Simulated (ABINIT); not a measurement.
**GdO in ABINIT: the effect of Hubbard term**

GdO:

```
Gd O
1.0
     0.00000    2.70000    2.70000
     2.70000    0.00000    2.70000
     2.70000    2.70000    0.00000
Gd O
1 1
Direct
  0.00000 0.00000 0.00000
  0.25000 0.25000 0.25000
```

The cell comes from a database or a generator and needn't be the stable form of this composition.

Alike in all runs:

```yaml
Program: ABINIT 10.8.3 (patched build)
Task: single point
Functional: LDA
Potentials_or_basis: JTH PAW PBE v2.0
Cutoff: 626 eV
k_mesh: 9 × 9 × 9
Occupations: fermi-dirac, width 0.05 eV
Spin: collinear spin, ferromagnetic start
Starting_moments: "[7.0, 0.0] μB"
Double_counting_usepawu: 1
Fine-grid_cutoff: 1224.51 eV
```

```tsv
Hubbard term	pressure (GPa)	moment (μB)
Gd f U = 2 eV	?	?
Gd f U = 4 eV	-5.7	7.83
Gd f U = 6 eV	-5.5	7.84
Gd f U = 8 eV	-5.3	7.84
```

**Question.** What does the run with Hubbard term Gd f U = 2 eV give?

**Answer.** Pressure -6.0 GPa; moment 7.63 μB.

Worked out: A straight line through the other rows of the pressure, of slope 0.1 GPa per eV, extrapolates to -5.9 GPa, against the run's -6.0. A straight line through the other rows of the moment, of slope 0.0025 μB per eV, extrapolates to 7.83 μB, against the run's 7.63.

Caveats: the PAW data sets were made with another functional, which shifts forces and pressure a little; a cell with one magnetic atom can't hold antiferromagnetic order, which such compounds often take.

Time and hardware: 4 timed runs behind this (LDA+U single point; inputs of 2 atoms) needed 2.8 to 3.6 min of wall time each, on one thread of Arm Neoverse V2. Launch command: `abinit run.abi > log 2>&1`. The hosts were shared with other jobs.
